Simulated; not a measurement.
**EuO (Pm-3m): seeking the equilibrium cell**

Aim: the volume at which the pressure of EuO (Pm-3m) vanishes.

Computed with an electronic-structure code (DFT PBE+U (U_eff = 6 eV on Eu 4f), scalar-relativistic, plane waves, PAW, unless a step's input says otherwise).

### Step 1. The system as given

It takes space group Pm-3m (No. 221, cubic). Conventional cell: a = 3.105 Å, b = 3.105 Å, c = 3.105 Å, α = 90.00°, β = 90.00°, γ = 90.00°. Around Eu (site symmetry m-3m) lie 8 O at 2.69 Å. O (site symmetry m-3m) has 8 Eu at 2.69 Å as nearest neighbours.

Structure file:

```xyz
2
Lattice="3.1053 0.0000 0.0000 0.0000 3.1053 0.0000 0.0000 0.0000 3.1053" Properties=species:S:1:pos:R:3 pbc="T T T"
Eu    0.0000    0.0000    0.0000
O     1.5526    1.5526    1.5526
```

The moments start at Eu 7.00 μB.

### Step 2. First run, at the start cell

The input, input.yaml:

```yaml
crystal:
  lattice:
    - [3.10527507, 0.0, 0.0]
    - [0.0, 3.10527507, 0.0]
    - [0.0, 0.0, 3.10527507]
  atoms:
    - { symbol: Eu, position: [0.0, 0.0, 0.0], spin: 7.0 }
    - { symbol: O, position: [0.5, 0.5, 0.5] }
basis:
  ecutwfc: 420
  ecutrho_ratio: 4
kpoints:
  mp_grid: { grid: [5, 5, 5] }
hamiltonian:
  xc: pbe
  hubbard: { sites: [{ species: Eu, l: f, u_eff: 6.0 }] }
scf:
  occupations: { method: gaussian, width: 0.05 }
output:
  forces: true
  stress: true
  eigenvalues: true
  populations: true
  hubbard: { sites: [{ species: Eu, l: f }] }
magnetization:
  spin_polarized: true
```

The run is started by

```console
$ dft run input.yaml --threads 2 --pin off --max-ram 5120MiB --backend cpu --events-out ev --progress --plain --runs-dir out
```

What it wrote:

```text
Warning: RAYON_NUM_THREADS=2 ignored (pool sized by the plan → 2); use --threads N
Eu: projections on atomic orbitals take those of the free atom [Kr 4d10] 4f7 5s2 5p6 5d0 6s2, of charge +0.00 (hamiltonian.pseudopotentials.projection_atoms); the dataset's partial waves leave at most 1.0e-3 of an orbital's norm unspanned inside its sphere
O: projections on atomic orbitals take those of the free atom [He] 2s2 2p4, of charge +0.00 (hamiltonian.pseudopotentials.projection_atoms); the dataset's partial waves leave at most 1.9e-8 of an orbital's norm unspanned inside its sphere
Engine: dft, x86_64-unknown-linux-gnu
Pseudopotentials: kind: paw
Pseudopotential: Eu, paw, valence charge 17, recommended cutoff 420 eV (normal), Eu.paw
Pseudopotential: O, paw, valence charge 6, recommended cutoff 420 eV (normal), O.paw
Functional definition: PBE
  parameter kappa = 0.804
  parameter beta = 0.06672455060314922
  exchange = pbe_x(kappa = kappa, mu = beta*pi^2/3)
  correlation = pbe_c(beta = beta)
Crystal: 2 atoms, lattice volume = 29.943 Å³
Basis set: ecut = 420 eV, 587 PW (Γ), exchange–correlation on 48×48×48 points (8 copies of the dense FFT grid, shifted against one another)
Bands: 22, of which v1, the nominal top of the filled ones, is band 12 counted from 1 (11 counted from 0)
Symmetry: 48 space group operations
Space group: Pm-3m (ITA 221), of the structure as read, at distance tolerance 3.1e-5 Å
Magnetic group: BNS 221.92 (UNI 1594), of the structure as read, at distance tolerance 3.1e-5 Å
k-points: 10 of 125
Non-local potential: Eu, projectors of the file, l = 0: 3, l = 1: 2, l = 2: 2, l = 3: 3
Non-local potential: O, projectors of the file, l = 0: 2, l = 1: 2, l = 2: 1
PAW form: soft (Blöchl's): semilocal exchange-correlation on the pseudo side does not see the compensation charge
PAW one-centre angular grid: Eu, 590 points (default); XC on 64 Gauss nodes
PAW one-centre angular grid: O, 110 points (default); XC on 64 Gauss nodes
Initial density: superposition of atomic densities (chi_scale 0.1, normalization cell)
Initial wavefunctions: pseudopotential atomic-orbital guess
Functional: x = pbe(κ = 0.804, μ = 0.2195149727645171), c = pbe(β = 0.06672455060314922)
SCF iter   1: F=—  HF=-9334.640821 eV  |F-HF|=—  |Δ(HF+E_count)|=         —  Δρ=7.66e-2 (↑7.66e-2 ↓6.94e-2)  dr2=4.79e0  dr2_m=4.18e-1  M=6.974 μB ∫|m|=7.024 μB  β_m=0.30  ethr=3.10e-3  ⟨swp⟩=5.7  Hψ=1971  notcnv=0  defer=2
preconditioner: auto → none  [insulator: Δε(μ)=0.259 eV  Ē_g=17.027 eV  σ=0.050 eV  W_gap=0.90  n_scr=6 (ndim 8)  ℏωp=31.1 eV  f_vac=0.000  D(μ)=0.08/eV (n_scr^D=0)  ε∞_Penn≈4.3]
SCF iter   2: F=—  HF=-9334.305084 eV  |F-HF|=—  |Δ(HF+E_count)|=   3.36e-1  Δρ=4.37e-2 (↑4.37e-2 ↓3.09e-2)  dr2=3.83e-1  dr2_m=2.11e-1  M=6.997 μB ∫|m|=7.136 μB  β_m=0.31  ethr=3.10e-3  ⟨swp⟩=2.5  Hψ=1022  notcnv=0
SCF iter   3: F=—  HF=-9334.792006 eV  |F-HF|=—  |Δ(HF+E_count)|=   4.87e-1  Δρ=2.47e-2 (↑2.47e-2 ↓1.90e-2)  dr2=1.03e-1  dr2_m=9.56e-2  M=7.000 μB ∫|m|=7.133 μB  β_m=0.45  ethr=1.67e-3  ⟨swp⟩=3.0  Hψ=872  notcnv=0
SCF iter   4: F=—  HF=-9335.427323 eV  |F-HF|=—  |Δ(HF+E_count)|=   6.35e-1  Δρ=2.08e-2 (↑2.08e-2 ↓4.83e-3)  dr2=9.33e-2  dr2_m=3.14e-2  M=7.000 μB ∫|m|=7.158 μB  β_m=0.43  ethr=4.49e-4  ⟨swp⟩=3.0  Hψ=997  notcnv=0
SCF iter   5: F=—  HF=-9335.605063 eV  |F-HF|=—  |Δ(HF+E_count)|=   1.78e-1  Δρ=1.03e-2 (↑1.03e-2 ↓2.65e-3)  dr2=1.57e-2  dr2_m=1.01e-2  M=7.000 μB ∫|m|=7.157 μB  β_m=0.71  ethr=4.05e-4  ⟨swp⟩=2.6  Hψ=947  notcnv=0
SCF iter   6: F=—  HF=-9335.647369 eV  |F-HF|=—  |Δ(HF+E_count)|=   4.23e-2  Δρ=3.10e-3 (↑3.10e-3 ↓6.03e-4)  dr2=3.20e-3  dr2_m=6.03e-4  M=7.000 μB ∫|m|=7.139 μB  β_m=0.76  ethr=6.84e-5  ⟨swp⟩=3.0  Hψ=1096  notcnv=0
SCF iter   7: F=—  HF=-9335.649273 eV  |F-HF|=—  |Δ(HF+E_count)|=   1.90e-3  Δρ=8.98e-4 (↑8.98e-4 ↓9.99e-5)  dr2=1.91e-4  dr2_m=5.58e-5  M=7.000 μB ∫|m|=7.140 μB  β_m=0.80  ethr=1.39e-5  ⟨swp⟩=2.1  Hψ=861  notcnv=0
SCF iter   8: F=—  HF=-9335.649450 eV  |F-HF|=—  |Δ(HF+E_count)|=   1.77e-4  Δρ=1.97e-4 (↑1.97e-4 ↓2.65e-5)  dr2=9.36e-6  dr2_m=2.90e-6  M=7.000 μB ∫|m|=7.141 μB  β_m=0.90  ethr=8.32e-7  ⟨swp⟩=2.0  Hψ=774  notcnv=0
Initial density: handed on by an earlier stage of this run
iter 1 solved again at ethr=5.45e-8 eV; its pass at ethr=4.35e-6 eV (dr2=1.25e-5 eV) is discarded
SCF iter   1: F=—  HF=-9335.649469 eV  |F-HF|=—  |Δ(HF+E_count)|=         —  Δρ=3.41e-4 (↑3.41e-4 ↓3.95e-5)  dr2=2.50e-5  dr2_m=8.62e-6  M=7.000 μB ∫|m|=7.140 μB  ethr=5.45e-8  ⟨swp⟩=2.0  Hψ=3382  notcnv=0
iteration 1: the SCF starts in the orbital order of the open f shells that the search before it chose, by its bands or by converging an SCF in each of two, with that order's moments; no other order was found more than 0.2 meV higher (one found slightly lower counts as degenerate)
preconditioner: auto → none  [insulator: Δε(μ)=0.650 eV  Ē_g=16.400 eV  σ=0.050 eV  W_gap=1.00  n_scr=6 (ndim 8)  ℏωp=31.1 eV  f_vac=0.000  D(μ)=0.00/eV (n_scr^D=0)  ε∞_Penn≈4.6]
SCF iter   2: F=—  HF=-9335.649505 eV  |F-HF|=—  |Δ(HF+E_count)|=   3.58e-5  Δρ=4.20e-4 (↑4.20e-4 ↓1.44e-4)  dr2=7.92e-5  dr2_m=7.54e-6  M=7.000 μB ∫|m|=7.141 μB  β_m=0.30  ethr=5.45e-8  ⟨swp⟩=2.1  Hψ=799  notcnv=0
SCF iter   3: F=—  HF=-9335.649473 eV  |F-HF|=—  |Δ(HF+E_count)|=   3.24e-5  Δρ=7.18e-5 (↑7.18e-5 ↓5.13e-5)  dr2=3.69e-6  dr2_m=3.52e-8  M=7.000 μB ∫|m|=7.140 μB  β_m=0.30  ethr=5.45e-8  ⟨swp⟩=2.0  Hψ=703  notcnv=0
iter 4 met the thresholds in force, and the SCF goes on: an eigenvalue changes by 1.73 meV, over its tolerance of 0.50 meV (output.eigenvalues, Limitations)
SCF iter   4: F=-9335.649472 eV  HF=-9335.649472 eV  |F-HF|=6.91e-8  |Δ(HF+E_count)|=   9.01e-7  Δρ=1.58e-5 (↑8.51e-6 ↓1.58e-5)  dr2=9.35e-8  dr2_m=1.75e-8  M=7.000 μB ∫|m|=7.140 μB  β_m=0.29  ethr=4.35e-10  ⟨swp⟩=5.3  Hψ=2143  notcnv=0
SCF iter   5: F=-9335.649472 eV  HF=-9335.649472 eV  |F-HF|=1.97e-8  |Δ(HF+E_count)|=   7.50e-9  Δρ=9.12e-6 (↑9.12e-6 ↓8.70e-6)  dr2=7.03e-9  dr2_m=1.59e-8  M=7.000 μB ∫|m|=7.140 μB  ethr=4.06e-10  ⟨swp⟩=2.9  Hψ=1290  notcnv=0
SCF 1 converged in 5 iterations: F = -9335.649472 eV  dr2 = 7.03e-9
SCF converged after 13 iterations (8 of them in the search for the orbital order of the open f shells)
an eigenvalue changed by more than its tolerance at an iteration that met the thresholds in force, so the SCF went on 1 time: the last check found none over its tolerance
Magnetization: 7.0000 μB (15.0000 up, 8.0000 down)
Absolute magnetization: 7.1403 μB (∫|ρ↑−ρ↓|, with the PAW one-centre terms)
Spin contamination: 0.0099 ħ² per cell (⟨S²⟩ above its minimum at these occupations)
Per-site moments (μB) at R_I (Å): [(6.827337780733951, 1.1093144272478814), (-0.05647088303831761, 1.1093144272478814)]
Free energy (F): -9335.649472 eV
Harris-Foulkes:  -9335.649472 eV  (|F-HF|=1.97e-8)
Internal energy: -9335.649472 eV  (E = F + TS)
E sigma→0 (E₀):  -9335.649472 eV
Fermi energy:    14.696866 eV
--- Per-component energies (eV) ---
  E_band       = 96.068431
  E_kinetic    = 527.760155
  E_local      = -1768.160931  (includes V_loc(G=0)·N_el)
  E_nonlocal   = 529.144351
  E_hartree    = 695.132274
  E_xc         = -252.499622
  E_vxc        = -299.117818  (∫ρ·V_xc dr)
  E_hubbard    = 0.189330  (on-site DFT+U / exact-exchange correction)
  E_vhub       = -20.580873  (the Hubbard potential's part of the band-sum identity)
  E_paw        = -6549.898650  (= ΣΔE_a)
  E_vpaw       = -263.243277  (= ΣTr[D̂ρ^β])
  E_aug_tail   = 0.002385  (compensation charges beyond the density's cutoff)
  E_ewald      = -2517.318764
  E_smearing   = -0.000000  (= −TS)
  E_closure    = 0.000000  (closes the sum)
  Σ components = -9335.649472   (vs F -9335.649472, Δ=0.00e0)
--- Forces (eV/Å), atoms counted from 1 ---
  atom   1  Eu    -0.00000000    -0.00000000     0.00000000
  atom   2  O      0.00000000    -0.00000000    -0.00000000
  max |Σ_I F_I| component: 8.28e-30 eV/Å
--- Stress (GPa, compression-positive) ---
        4.175090       0.000000       0.000000
        0.000000       4.175090       0.000000
        0.000000       0.000000       4.175090
  P = ⅓ Tr σ = 4.1751 GPa (41.751 kbar)
--- Band table (eV; the first three rows and the last of 20) ---
  k-point 0 ↑: bands = ["-25.4390", "-3.5217", "-3.5217", "-3.5217", "-2.4961", "12.4614", "12.4614", "12.4614", "13.2854", "13.2854", "13.2854", "13.5682", "14.3412", "14.3412", "14.3412", "15.0171", "15.0171", "17.3302", "23.2850", "23.2850", "23.2850", "32.7579"]
  k-point 1 ↑: bands = ["-25.3781", "-4.6253", "-3.4496", "-3.4496", "-1.7676", "11.5126", "12.4672", "12.4672", "13.1650", "13.3296", "13.3296", "13.4803", "13.5388", "14.1003", "14.1003", "15.3829", "17.1599", "19.0261", "22.7479", "22.7479", "23.4842", "29.4801"]
  k-point 2 ↑: bands = ["-25.2752", "-5.7240", "-3.3310", "-3.3310", "-1.1985", "10.2025", "12.4693", "12.4693", "13.0165", "13.2240", "13.3727", "13.3727", "13.4919", "13.7358", "13.7358", "15.9887", "19.7004", "22.1292", "22.1292", "22.6801", "23.8283", "26.8611"]
  k-point 9 ↓: bands = ["-21.7824", "-2.5588", "-2.3208", "-2.3208", "-1.7247", "10.5230", "10.5230", "11.0129", "20.8804", "21.7666", "21.7666", "23.5454", "23.5454", "23.8479", "24.1766", "24.3399", "24.3926", "24.3926", "25.5841", "25.5841", "27.2067", "31.6358"]
Occupation matrices written to <dir>
--- Löwdin populations: 2 sites ---
  site symbol       q [e]    m [muB]
     0     Eu     16.4017     7.0663
     1      O      6.5642    -0.0691
  spilling = 0.001479 (of n_electrons = 23.000000)
--- Occupation matrices: 1 shell (run DFT+U table (all-electron-ortho-atomic); ε = 4.41e-3) ---
  Eu0 f_4F: site group Oh (m-3m)
  Eu0 f_4F up     Tr n = 6.9614  λ = 0.990 0.990 0.990 0.998 0.998 0.998 0.998  [3× z3 0.33 (T1u 1.00) T1u(1.00) | 4× z(x2-y2) 0.25 (T2u 0.75) T2u(0.75)]
  Eu0 f_4F dn     Tr n = 0.0250  λ = 0.003 0.003 0.003 0.003 0.003 0.003 0.007  [7× z3 0.14 (T1u 0.43) T1u(0.43)]
  Tr n, λ and their labels are of the run-group-symmetrised matrices; stabiliser: 48 of 96 elements of G0×{1,Θ} (closed), max defect 4.1e-15 at τ = 9.3e-4
```

It took 2.5 s on 2 threads of Intel Xeon 6975P-C (Granite Rapids), shared host; peak memory 0.41 GiB.

In short: volume 14.972 Å³/atom, pressure 4.18 GPa, mesh gap 0.65 eV, moments in the atoms' spheres Eu 6.83; O -0.06 μB.

### Step 3. The same volume, run 2

Edit input.yaml of step 2 so:

```diff
@@ -12,3 +12,3 @@
 kpoints:
-  mp_grid: { grid: [5, 5, 5] }
+  mp_grid: { grid: [10, 10, 10] }
 hamiltonian:
@@ -18,2 +18,3 @@
   occupations: { method: gaussian, width: 0.05 }
+  lower_state_search: "off"
 output:
@@ -26 +27,7 @@
   spin_polarized: true
+checkpoint:
+  read: start.run
+  write: ck
+  compress: false
+  write_wavefunctions: false
+  write_every: 100000
```

start.run holds the state that an earlier run reached from these same starting moments.

The run is started by

```console
$ dft run input.yaml --threads 2 --pin off --max-ram 5120MiB --backend cpu --events-out ev --progress --plain --runs-dir out
```

What it wrote:

```text
Warning: RAYON_NUM_THREADS=2 ignored (pool sized by the plan → 2); use --threads N
Eu: projections on atomic orbitals take those of the free atom [Kr 4d10] 4f7 5s2 5p6 5d0 6s2, of charge +0.00 (hamiltonian.pseudopotentials.projection_atoms); the dataset's partial waves leave at most 1.0e-3 of an orbital's norm unspanned inside its sphere
O: projections on atomic orbitals take those of the free atom [He] 2s2 2p4, of charge +0.00 (hamiltonian.pseudopotentials.projection_atoms); the dataset's partial waves leave at most 1.9e-8 of an orbital's norm unspanned inside its sphere
Engine: dft, x86_64-unknown-linux-gnu
Pseudopotentials: kind: paw
Pseudopotential: Eu, paw, valence charge 17, recommended cutoff 420 eV (normal), Eu.paw
Pseudopotential: O, paw, valence charge 6, recommended cutoff 420 eV (normal), O.paw
Functional definition: PBE
  parameter kappa = 0.804
  parameter beta = 0.06672455060314922
  exchange = pbe_x(kappa = kappa, mu = beta*pi^2/3)
  correlation = pbe_c(beta = beta)
Crystal: 2 atoms, lattice volume = 29.943 Å³
Basis set: ecut = 420 eV, 587 PW (Γ), exchange–correlation on 48×48×48 points (8 copies of the dense FFT grid, shifted against one another)
Bands: 19, of which v1, the nominal top of the filled ones, is band 12 counted from 1 (11 counted from 0)
Symmetry: 48 space group operations
Space group: Pm-3m (ITA 221), of the structure as read, at distance tolerance 3.1e-5 Å
Magnetic group: BNS 221.92 (UNI 1594), of the structure as read, at distance tolerance 3.1e-5 Å
k-points: 56 of 1000
Non-local potential: Eu, projectors of the file, l = 0: 3, l = 1: 2, l = 2: 2, l = 3: 3
Non-local potential: O, projectors of the file, l = 0: 2, l = 1: 2, l = 2: 1
PAW form: soft (Blöchl's): semilocal exchange-correlation on the pseudo side does not see the compensation charge
PAW one-centre angular grid: Eu, 590 points (default); XC on 64 Gauss nodes
PAW one-centre angular grid: O, 110 points (default); XC on 64 Gauss nodes
Initial density: read from a saved state, or passed on in memory by an earlier SCF of this step, an earlier step, the calling program or the single point that the run made first
Starting moments: Σ|m| = 7 μB on 1 of 2 sites; this step starts from the density that it was given
Initial wavefunctions: pseudopotential atomic-orbital guess
Functional: x = pbe(κ = 0.804, μ = 0.2195149727645171), c = pbe(β = 0.06672455060314922)
iter 1 solved again at ethr=5.95e-7 eV; its pass at ethr=3.10e-3 eV (dr2=1.37e-4 eV) is discarded
SCF iter   1: F=—  HF=-9335.656842 eV  |F-HF|=—  |Δ(HF+E_count)|=         —  Δρ=7.47e-4 (↑7.47e-4 ↓8.30e-5)  dr2=1.46e-4  dr2_m=3.47e-5  M=7.000 μB ∫|m|=7.145 μB  β_m=0.30  ethr=5.95e-7  ⟨swp⟩=3.3  Hψ=15354  notcnv=0
preconditioner: auto → none  [insulator: Δε(μ)=0.449 eV  Ē_g=15.067 eV  σ=0.050 eV  W_gap=1.00  n_scr=6 (ndim 8)  ℏωp=31.1 eV  f_vac=0.000  D(μ)=0.00/eV (n_scr^D=0)  ε∞_Penn≈5.3]
SCF iter   2: F=—  HF=-9335.656816 eV  |F-HF|=—  |Δ(HF+E_count)|=   2.58e-5  Δρ=2.92e-4 (↑2.92e-4 ↓1.67e-4)  dr2=1.22e-5  dr2_m=1.01e-5  M=7.000 μB ∫|m|=7.145 μB  β_m=0.36  ethr=5.95e-7  ⟨swp⟩=2.4  Hψ=3084  notcnv=0
SCF iter   3: F=—  HF=-9335.656823 eV  |F-HF|=—  |Δ(HF+E_count)|=   7.42e-6  Δρ=1.67e-4 (↑1.67e-4 ↓7.67e-5)  dr2=3.51e-6  dr2_m=3.56e-6  M=7.000 μB ∫|m|=7.145 μB  β_m=0.46  ethr=5.32e-8  ⟨swp⟩=2.5  Hψ=3219  notcnv=0
SCF iter   4: F=—  HF=-9335.656829 eV  |F-HF|=—  |Δ(HF+E_count)|=   5.30e-6  Δρ=8.40e-5 (↑8.40e-5 ↓8.37e-5)  dr2=2.87e-6  dr2_m=1.09e-6  M=7.000 μB ∫|m|=7.146 μB  β_m=0.43  ethr=1.53e-8  ⟨swp⟩=2.3  Hψ=3288  notcnv=0
SCF iter   5: F=—  HF=-9335.656829 eV  |F-HF|=—  |Δ(HF+E_count)|=   4.43e-7  Δρ=2.38e-5 (↑2.38e-5 ↓1.66e-5)  dr2=2.16e-8  dr2_m=1.02e-7  M=7.000 μB ∫|m|=7.146 μB  β_m=0.71  ethr=4.35e-10  ⟨swp⟩=4.7  Hψ=11311  notcnv=0
SCF iter   6: F=-9335.656829 eV  HF=-9335.656829 eV  |F-HF|=3.93e-10  |Δ(HF+E_count)|=   7.68e-8  Δρ=3.39e-6 (↑2.34e-6 ↓3.39e-6)  dr2=1.39e-9  dr2_m=1.94e-9  M=7.000 μB ∫|m|=7.146 μB  ethr=9.40e-11  ⟨swp⟩=5.2  Hψ=7955  notcnv=0
SCF 1 converged in 6 iterations: F = -9335.656829 eV  dr2 = 1.39e-9
SCF converged after 6 iterations
Magnetization: 7.0000 μB (15.0000 up, 8.0000 down)
Absolute magnetization: 7.1463 μB (∫|ρ↑−ρ↓|, with the PAW one-centre terms)
Spin contamination: 0.0107 ħ² per cell (⟨S²⟩ above its minimum at these occupations)
Per-site moments (μB) at R_I (Å): [(6.826728418509072, 1.1093144272478814), (-0.059340283617101176, 1.1093144272478814)]
Free energy (F): -9335.656829 eV
Harris-Foulkes:  -9335.656829 eV  (|F-HF|=3.93e-10)
Internal energy: -9335.656829 eV  (E = F + TS)
E sigma→0 (E₀):  -9335.656829 eV
Fermi energy:    14.785522 eV
--- Per-component energies (eV) ---
  E_band       = 95.891656
  E_kinetic    = 527.810186
  E_local      = -1767.857540  (includes V_loc(G=0)·N_el)
  E_nonlocal   = 528.912341
  E_hartree    = 694.904988
  E_xc         = -252.537895
  E_vxc        = -299.166926  (∫ρ·V_xc dr)
  E_hubbard    = 0.197420  (on-site DFT+U / exact-exchange correction)
  E_vhub       = -20.555625  (the Hubbard potential's part of the band-sum identity)
  E_paw        = -6549.769949  (= ΣΔE_a)
  E_vpaw       = -263.062973  (= ΣTr[D̂ρ^β])
  E_aug_tail   = 0.002384  (compensation charges beyond the density's cutoff)
  E_ewald      = -2517.318764
  E_smearing   = -0.000000  (= −TS)
  E_closure    = -0.000000  (closes the sum)
  Σ components = -9335.656829   (vs F -9335.656829, Δ=0.00e0)
--- Forces (eV/Å), atoms counted from 1 ---
  atom   1  Eu    -0.00000000     0.00000000     0.00000000
  atom   2  O      0.00000000    -0.00000000    -0.00000000
  max |Σ_I F_I| component: 3.33e-29 eV/Å
--- Stress (GPa, compression-positive) ---
        4.005437      -0.000000       0.000000
        0.000000       4.005437      -0.000000
        0.000000       0.000000       4.005437
  P = ⅓ Tr σ = 4.0054 GPa (40.054 kbar)
--- Band table (eV; the first three rows and the last of 112) ---
  k-point 0 ↑: bands = ["-25.4441", "-3.5254", "-3.5254", "-3.5254", "-2.5032", "12.4554", "12.4554", "12.4554", "13.2714", "13.2714", "13.2714", "13.5557", "14.3333", "14.3333", "14.3333", "15.0119", "15.0119", "17.3239", "23.2838"]
  k-point 1 ↑: bands = ["-25.4275", "-3.9303", "-3.5055", "-3.5055", "-2.2062", "12.1904", "12.4571", "12.4571", "13.2348", "13.2839", "13.2839", "13.5474", "13.8697", "14.2664", "14.2664", "15.1140", "15.7592", "17.8343", "23.1188"]
  k-point 2 ↑: bands = ["-25.3832", "-4.6296", "-3.4533", "-3.4533", "-1.7742", "11.5067", "12.4612", "12.4612", "13.1513", "13.3156", "13.3156", "13.4733", "13.5263", "14.0926", "14.0926", "15.3774", "17.1540", "19.0196", "22.7458"]
  k-point 55 ↓: bands = ["-21.7317", "-2.4109", "-2.4109", "-2.4109", "-1.8227", "10.1683", "10.1683", "10.1683", "21.8520", "21.8520", "21.8520", "23.8911", "23.8911", "23.8911", "24.0616", "24.3726", "24.3726", "24.3726", "28.1830"]
Occupation matrices written to <dir>
--- Löwdin populations: 2 sites ---
  site symbol       q [e]    m [muB]
     0     Eu     16.4011     7.0690
     1      O      6.5634    -0.0723
  spilling = 0.001545 (of n_electrons = 23.000000)
--- Occupation matrices: 1 shell (run DFT+U table (all-electron-ortho-atomic); ε = 1.23e-3) ---
  Eu0 f_4F: site group Oh (m-3m)
  Eu0 f_4F up     Tr n = 6.9586  λ = 0.989 0.989 0.989 0.998 0.998 0.998 0.998  [3× z3 0.33 (T1u 1.00) T1u(1.00) | 4× z(x2-y2) 0.25 (T2u 0.75) T2u(0.75)]
  Eu0 f_4F dn     Tr n = 0.0249  λ = 0.003 0.003 0.003 0.003 0.003 0.003 0.007  [6× z3 0.17 (T1u 0.50) T1u(0.50) | xyz 1.00 (A2u 1.00) A2u(1.00)]
  Tr n, λ and their labels are of the run-group-symmetrised matrices; stabiliser: 48 of 96 elements of G0×{1,Θ} (closed), max defect 3.9e-15 at τ = 2.6e-4
```

It took 2.5 s on 2 threads of Intel Xeon 6975P-C (Granite Rapids), shared host; peak memory 0.42 GiB.

In short: volume 14.972 Å³/atom, pressure 4.01 GPa, gap on the mesh 0.45 eV, moments in the atoms' spheres Eu 6.83; O -0.06 μB.

(Part 1 of 3 ends here.)
